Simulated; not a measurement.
# Monolayer SnTeS (1T type, a generated structure): relaxation and tunnelling images

The task: relax monolayer SnTeS (1T type, a generated structure) and compute the vacuum tail of its states by energy, as an STM tip samples it.

Method: DFT PBE+D3(BJ), scalar-relativistic, plane waves, PAW.

### Step 1. Starting point

It takes space group P3m1 (No. 156, trigonal). Conventional cell: a = 3.548 Å, b = 3.548 Å, c = 21.009 Å, α = 90.00°, β = 90.00°, γ = 120.00°. Sn (site symmetry 3m) has 3 S at 2.54 Å and 3 Te at 2.54 Å as nearest neighbours. Around S (site symmetry 3m) lie 3 Sn at 2.54 Å. Te (site symmetry 3m) has 3 Sn at 2.54 Å as nearest neighbours.

Coordinates:

```cif
data_structure
_symmetry_space_group_name_H-M 'P 1'
_symmetry_Int_Tables_number 1
_cell_length_a 3.5480
_cell_length_b 3.5480
_cell_length_c 21.0093
_cell_angle_alpha 90.000
_cell_angle_beta 90.000
_cell_angle_gamma 120.000
_cell_volume 229.04
loop_
_atom_site_label
_atom_site_type_symbol
_atom_site_fract_x
_atom_site_fract_y
_atom_site_fract_z
_atom_site_occupancy
Sn1 Sn 0.00000 0.00000 0.50000 1
S1 S 0.33333 0.66667 0.57162 1
Te1 Te 0.66667 0.33333 0.42838 1
```

Free-standing sheet.

### Step 2. Relaxing the sheet and its cell in the plane

The input, input.yaml:

```yaml
crystal:
  lattice:
    - [3.54804144, 0.0, 0.0]
    - [-1.77402072, 3.07269402, 0.0]
    - [0.0, 0.0, 21.009310621]
  atoms:
    - { symbol: Sn, position: [0.0, 0.0, 0.5] }
    - { symbol: S, position: [0.33333333, 0.66666667, 0.5716184999] }
    - { symbol: Te, position: [0.66666667, 0.33333333, 0.4283815001] }
basis:
  ecutwfc: 420
  fft_grid_basis: typed
kpoints:
  mp_grid: { grid: [12, 12, 1] }
hamiltonian:
  xc: pbe
  dispersion: d3bj
scf:
  occupations: { method: gaussian, width: 0.05 }
output:
  forces: true
  eigenvalues: true
  stress: true
efield:
  axis: 3
  dipole_correction: true
  ramp_width: 0.04
relax:
  adjacent_minimum: "off"
  f_tol: 0.02
  max_steps: 60
  cell: { fix: [c, alpha, beta], stress_tol: 0.05 }
```

Run with:

```sh
$ dft run input.yaml --threads 1 --pin off --max-ram 2211MiB --backend cpu --events-out ev --progress --plain --runs-dir out
```

Standard output (excerpt; [...] marks lines left out):

```text
Warning: RAYON_NUM_THREADS=1 ignored (pool sized by the plan → 1); use --threads N
[...]
Pseudopotentials: kind: paw
Pseudopotential: Sn, paw, valence charge 14, recommended cutoff 420 eV (normal), Sn.paw
Pseudopotential: S, paw, valence charge 6, recommended cutoff 420 eV (normal), S.paw
Pseudopotential: Te, paw, valence charge 16, recommended cutoff 420 eV (normal), Te.paw
Functional definition: PBE
[...]
Crystal: 3 atoms, lattice volume = 229.044 Å³
Basis set: ecut = 420 eV, 4421 PW (Γ), exchange–correlation on 48×48×288 points (8 copies of the dense FFT grid, shifted against one another)
Bands: 22, of which v1, the nominal top of the filled ones, is band 18 counted from 1 (17 counted from 0)
Symmetry: 6 space group operations
Space group: P3m1 (ITA 156), of the structure as read, at distance tolerance 6.1e-5 Å
k-points: 19 of 144 (time reversal used)
[...]
SCF iter   1: F=—  HF=-13905.515635 eV  |F-HF|=—  |Δ(HF+E_count)|=         —  Δρ=1.62e-3  dr2=3.08e-2  ethr=1.77e-3  p=-0.092 e·Å  D=-7.26e-2 V/Å  ΔV_dip=1.53 eV  dr2_dipole=5.83e-3  V_vac-E_F(+/−)=5.66/4.14 eV  ⟨swp⟩=11.6  Hψ=2925  notcnv=0
[...]
relax step   1: F+E_penalty+E_count = -13905.51382609 eV  Δ(F+E_penalty+E_count) = +0.000e0 eV  max|allowed force component| = 6.560e0 eV/Å  Δτ_max = 0.0000 Å  P = +8.870 GPa  Ω = 229.044 Å³  fix = [c, alpha, beta]  reactions: c +7.847 GPa  (9 SCF iters, dr2 threshold 1.00e-7 eV, accepted)
[...]
SCF converged after 7 iterations
Free energy (F): -13907.453562 eV
[...]
E sigma→0 (E₀):  -13907.453123 eV
Entropy (-TS):   -0.000879 eV (-0.293 meV/atom)
Fermi energy:    -1.040881 eV
Dipole field:    D = -0.033395 V/Å  (p = -0.049769 e·Å, saw-weighted, corrected)
Work function:   Φ+ = 5.4789 eV   Φ− = 4.7773 eV
Levels:          The Fermi level and band energies are counted from a zero that moves with the ramp; work functions are not
[...]
--- Forces (eV/Å), atoms counted from 1 ---
  atom   1  Sn     0.00000000     0.00000000    -0.00225861
  atom   2  S      0.00000000     0.00000000    -0.00299739
  atom   3  Te    -0.00000000     0.00000000     0.00525584
[...]
--- Stress (GPa, compression-positive) ---
        0.006027       0.000000      -0.000000
        0.000000       0.006027       0.000000
        0.000000       0.000000      -0.011414
  P = ⅓ Tr σ = 0.0002 GPa (0.002 kbar)
--- Band table (eV; the first three rows and the last of 19) ---
[... band rows left out ...]
[...]
--- Relaxed structure (7 steps of the walk, 7 accepted, 1 SCFs on fresh bases) ---
  F+E_penalty+E_count = -13907.45356248 eV   max|allowed force component| = 5.256e-3 eV/Å   (the final SCF, on the basis selected at the relaxed cell)
  cell:  # Å, volume = 269.6731 Å³
    - [3.8498834758177676, 5.95645634920017e-34, -7.877965540221468e-81]
    - [-1.9249417379088838, 3.3340968916681204, 1.930691418906166e-80]
    - [-4.664844757716138e-80, 1.0507705702019159e-79, 21.009310621]
  atoms:
    - { symbol: Sn, position: [9.411598447631183e-19, 1.8823196895262358e-18, 0.5074389548555048] }
    - { symbol: S, position: [0.3333333333333333, 0.6666666666666666, 0.5753316188169835] }
    - { symbol: Te, position: [0.6666666666666666, 0.3333333333333333, 0.4172294263275114] }
```

Run time: 75 s. Hardware: 1 thread of Arm Neoverse V2, shared host; peak memory 0.48 GiB.

Step by step:

| step | E - E(step 1) (eV/cell) | largest force component (eV/Å) |
| --- | --- | --- |
| 1 | 0.0000 | 6.5599 |
| 2 | -1.4574 | 1.6241 |
| 3 | -1.8558 | 1.2052 |
| 4 | -1.9091 | 0.4399 |
| 5 | -1.9338 | 0.1525 |
| 6 | -1.9355 | 0.0693 |
| 7 | -1.9358 | 0.0036 |
| 8 | -1.9397 | 0.0053 |

Step 1 is the start. Step 8 repeats the geometry before it on a plane-wave basis chosen anew for that cell, so its energy need not be comparable with the rows above.


|  | before | after | change |
| --- | --- | --- | --- |
| a (Å) | 3.548 | 3.850 | +8.5 % |
| b (Å) | 3.548 | 3.850 | +8.5 % |
| γ (°) | 120.00 | 120.00 | -0.0 % |
| thickness between outer atoms (Å) | 3.009 | 3.322 | +10.4 % |

The cell repeats along c, and a dipole correction in the vacuum removes the field between the copies.

From the log: work function 5.48 eV (top face), 4.78 eV (bottom face); dipole along +c -0.050 e·Å per cell.

### Step 3. The cell for the images

Clean surface before relaxation. Its planes from the bottom up:

| plane | atoms per cell | height over the lowest (Å) |
| --- | --- | --- |
| 1 | Te | 0.00 |
| 2 | Sn | 1.90 |
| 3 | S | 3.32 |

### Step 4. Relaxing the atoms

The input, input.yaml:

```yaml
crystal:
  lattice:
    - [3.8498834758, 0.0, 0.0]
    - [-1.9249417379, 3.3340968917, 0.0]
    - [0.0, 0.0, 21.3216180719]
  atoms:
    - { symbol: Sn, position: [0.0, 0.0, 0.5109949896] }
    - { symbol: S, position: [0.3333333333, 0.6666666667, 0.5778931988] }
    - { symbol: Te, position: [0.6666666667, 0.3333333333, 0.4221068012] }
basis:
  ecutwfc: 420
  fft_grid_basis: typed
kpoints:
  mp_grid: { grid: [9, 9, 1] }
hamiltonian:
  xc: pbe
  dispersion: d3bj
scf:
  occupations: { method: gaussian, width: 0.05 }
output:
  forces: true
  eigenvalues: true
efield:
  axis: 3
  dipole_correction: true
  ramp_width: 0.04
relax:
  adjacent_minimum: "off"
  f_tol: 0.04
  max_steps: 40
```

Run with:

```sh
$ dft run input.yaml --threads 1 --pin off --max-ram 2211MiB --backend cpu --events-out ev --progress --plain --runs-dir out
```

Standard output (excerpt; [...] marks lines left out):

```text
Warning: RAYON_NUM_THREADS=1 ignored (pool sized by the plan → 1); use --threads N
[...]
[... 5 set-up lines as earlier in the session ...]
[...]
Crystal: 3 atoms, lattice volume = 273.682 Å³
Basis set: ecut = 420 eV, 5387 PW (Γ), exchange–correlation on 54×54×288 points (8 copies of the dense FFT grid, shifted against one another)
Bands: 22, of which v1, the nominal top of the filled ones, is band 18 counted from 1 (17 counted from 0)
[... 1 set-up line as earlier in the session ...]
Space group: P3m1 (ITA 156), of the structure as read, at distance tolerance 6.5e-5 Å
k-points: 12 of 81 (time reversal used)
[...]
Entropy (-TS):   -0.001954 eV (-0.651 meV/atom)
Fermi energy:    -0.988146 eV
Dipole field:    D = -0.032916 V/Å  (p = -0.049785 e·Å, saw-weighted, corrected)
Work function:   Φ+ = 5.3702 eV   Φ− = 4.6684 eV
Levels:          The Fermi level and band energies are counted from a zero that moves with the ramp; work functions are not
[...]
--- Forces (eV/Å), atoms counted from 1 ---
  atom   1  Sn    -0.00000000     0.00000000    -0.00538096
  atom   2  S      0.00000000     0.00000000     0.00253908
  atom   3  Te    -0.00000000     0.00000000     0.00287101
[...]
--- Band table (eV; the first three rows and the last of 12) ---
[... band rows left out ...]
[...]
--- Relaxed structure (3 steps of the walk, 3 accepted, 0 SCFs on fresh bases) ---
  F+E_penalty+E_count = -13907.46297333 eV   max|allowed force component| = 5.391e-3 eV/Å
  atoms:
    - { symbol: Sn, position: [1.092480873449192e-19, -4.0114351613712404e-35, 0.5111488623336793] }
    - { symbol: S, position: [0.3333333333333333, 0.6666666666666666, 0.5779391564614231] }
    - { symbol: Te, position: [0.6666666666666666, 0.3333333333333333, 0.42190697080489753] }
```

Run time: 17 s. Hardware: 1 thread of Arm Neoverse V2, shared host; peak memory 0.44 GiB.

Step by step:

```
step  energy from step 1 (eV/cell)  largest force component (eV/Å)
   1                        0.0000                          0.0611
   2                        0.0000                          0.0514
   3                       -0.0002                          0.0054
```

Step 1 is the start.

Read from this run: work function 5.37 eV (top face), 4.67 eV (bottom face); dipole along +c -0.050 e·Å per cell.

(Part 1 of 2 ends here.)
